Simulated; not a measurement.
# Na27SCl26: the cost of one run

Program: an electronic-structure code. Level of theory: DFT, PBE, plane-wave PAW, default files, scalar-relativistic, as far as a step names no other. These are calculated values, not measurements.

## (1) The starting structure

It takes space group Pm-3m (No. 221, cubic). Conventional cell: a = 8.580 Å, b = 8.580 Å, c = 8.580 Å, α = 90.00°, β = 90.00°, γ = 90.00°. Na (site symmetry 3m) has 1 S at 2.48 Å and 7 Cl at 2.48 Å as nearest neighbours. Na (site symmetry mm2) is surrounded by 8 Cl at 2.48 Å. Na (site symmetry 4mm) is surrounded by 8 Cl at 2.48 Å. Na (site symmetry m-3m) has 8 Cl at 2.48 Å as nearest neighbours. Around S (site symmetry m-3m) lie 8 Na at 2.48 Å. Cl (site symmetry 4mm) has 8 Na at 2.48 Å as nearest neighbours. Cl (site symmetry mm2) has 8 Na at 2.48 Å as nearest neighbours. Cl (site symmetry 3m) has 8 Na at 2.48 Å as nearest neighbours.

Coordinates:

```cif
data_structure
_symmetry_space_group_name_H-M 'Pm-3m'
_symmetry_Int_Tables_number 221
_cell_length_a 8.5800
_cell_length_b 8.5800
_cell_length_c 8.5800
_cell_angle_alpha 90.000
_cell_angle_beta 90.000
_cell_angle_gamma 90.000
_cell_volume 631.63
loop_
_atom_site_label
_atom_site_type_symbol
_atom_site_symmetry_multiplicity
_atom_site_Wyckoff_symbol
_atom_site_fract_x
_atom_site_fract_y
_atom_site_fract_z
_atom_site_occupancy
Na1 Na 8 g 0.83333 0.83333 0.83333 1
Na2 Na 12 j 0.83333 0.83333 0.50000 1
Na3 Na 6 f 0.83333 0.50000 0.50000 1
Na4 Na 1 b 0.50000 0.50000 0.50000 1
S1 S 1 a 0.00000 0.00000 0.00000 1
Cl1 Cl 6 e 0.00000 0.00000 0.33333 1
Cl2 Cl 12 i 0.00000 0.33333 0.33333 1
Cl3 Cl 8 g 0.33333 0.33333 0.33333 1
```

Atom 28 of the input is the impurity.

## (2) First run, atoms as given

input.yaml reads:

```yaml
crystal:
  lattice:
    - [8.58, 0.0, 0.0]
    - [0.0, 8.58, 0.0]
    - [0.0, 0.0, 8.58]
  atoms:
    - { symbol: Na, position: [0.0, 0.0, 0.0] }
    - { symbol: Na, position: [0.0, 0.0, 0.3333333333] }
    - { symbol: Na, position: [0.0, 0.0, 0.6666666667] }
    - { symbol: Na, position: [0.0, 0.3333333333, 0.0] }
    - { symbol: Na, position: [0.0, 0.3333333333, 0.3333333333] }
    - { symbol: Na, position: [0.0, 0.3333333333, 0.6666666667] }
    - { symbol: Na, position: [0.0, 0.6666666667, 0.0] }
    - { symbol: Na, position: [0.0, 0.6666666667, 0.3333333333] }
    - { symbol: Na, position: [0.0, 0.6666666667, 0.6666666667] }
    - { symbol: Na, position: [0.3333333333, 0.0, 0.0] }
    - { symbol: Na, position: [0.3333333333, 0.0, 0.3333333333] }
    - { symbol: Na, position: [0.3333333333, 0.0, 0.6666666667] }
    - { symbol: Na, position: [0.3333333333, 0.3333333333, 0.0] }
    - { symbol: Na, position: [0.3333333333, 0.3333333333, 0.3333333333] }
    - { symbol: Na, position: [0.3333333333, 0.3333333333, 0.6666666667] }
    - { symbol: Na, position: [0.3333333333, 0.6666666667, 0.0] }
    - { symbol: Na, position: [0.3333333333, 0.6666666667, 0.3333333333] }
    - { symbol: Na, position: [0.3333333333, 0.6666666667, 0.6666666667] }
    - { symbol: Na, position: [0.6666666667, 0.0, 0.0] }
    - { symbol: Na, position: [0.6666666667, 0.0, 0.3333333333] }
    - { symbol: Na, position: [0.6666666667, 0.0, 0.6666666667] }
    - { symbol: Na, position: [0.6666666667, 0.3333333333, 0.0] }
    - { symbol: Na, position: [0.6666666667, 0.3333333333, 0.3333333333] }
    - { symbol: Na, position: [0.6666666667, 0.3333333333, 0.6666666667] }
    - { symbol: Na, position: [0.6666666667, 0.6666666667, 0.0] }
    - { symbol: Na, position: [0.6666666667, 0.6666666667, 0.3333333333] }
    - { symbol: Na, position: [0.6666666667, 0.6666666667, 0.6666666667] }
    - { symbol: S, position: [0.1666666667, 0.1666666667, 0.1666666667] }
    - { symbol: Cl, position: [0.1666666667, 0.1666666667, 0.5] }
    - { symbol: Cl, position: [0.1666666667, 0.1666666667, 0.8333333333] }
    - { symbol: Cl, position: [0.1666666667, 0.5, 0.1666666667] }
    - { symbol: Cl, position: [0.1666666667, 0.5, 0.5] }
    - { symbol: Cl, position: [0.1666666667, 0.5, 0.8333333333] }
    - { symbol: Cl, position: [0.1666666667, 0.8333333333, 0.1666666667] }
    - { symbol: Cl, position: [0.1666666667, 0.8333333333, 0.5] }
    - { symbol: Cl, position: [0.1666666667, 0.8333333333, 0.8333333333] }
    - { symbol: Cl, position: [0.5, 0.1666666667, 0.1666666667] }
    - { symbol: Cl, position: [0.5, 0.1666666667, 0.5] }
    - { symbol: Cl, position: [0.5, 0.1666666667, 0.8333333333] }
    - { symbol: Cl, position: [0.5, 0.5, 0.1666666667] }
    - { symbol: Cl, position: [0.5, 0.5, 0.5] }
    - { symbol: Cl, position: [0.5, 0.5, 0.8333333333] }
    - { symbol: Cl, position: [0.5, 0.8333333333, 0.1666666667] }
    - { symbol: Cl, position: [0.5, 0.8333333333, 0.5] }
    - { symbol: Cl, position: [0.5, 0.8333333333, 0.8333333333] }
    - { symbol: Cl, position: [0.8333333333, 0.1666666667, 0.1666666667] }
    - { symbol: Cl, position: [0.8333333333, 0.1666666667, 0.5] }
    - { symbol: Cl, position: [0.8333333333, 0.1666666667, 0.8333333333] }
    - { symbol: Cl, position: [0.8333333333, 0.5, 0.1666666667] }
    - { symbol: Cl, position: [0.8333333333, 0.5, 0.5] }
    - { symbol: Cl, position: [0.8333333333, 0.5, 0.8333333333] }
    - { symbol: Cl, position: [0.8333333333, 0.8333333333, 0.1666666667] }
    - { symbol: Cl, position: [0.8333333333, 0.8333333333, 0.5] }
    - { symbol: Cl, position: [0.8333333333, 0.8333333333, 0.8333333333] }
total_charge: -1
kpoints:
  mp_grid: { grid: [2, 2, 2] }
scf:
  occupations: { method: fermi_dirac, width: 0.01 }
hamiltonian:
  xc: pbe
  pseudopotentials: { kind: paw }
output:
  forces: true
  stress: true
  populations: true
  efg:
    quadrupole_moments_barn: { Na: 0.104, S: -0.0694, Cl: -0.08112 }
    contact_densities: true
```

Run with:

```console
dft run input.yaml --threads 1 --pin off --max-ram 3072MiB --backend cpu --events-out ev --progress --plain --runs-dir out
```

What time and memory should one allow on 1 thread of Arm Neoverse V1, shared host?

About 85 s, with a peak of 1.2 GiB.
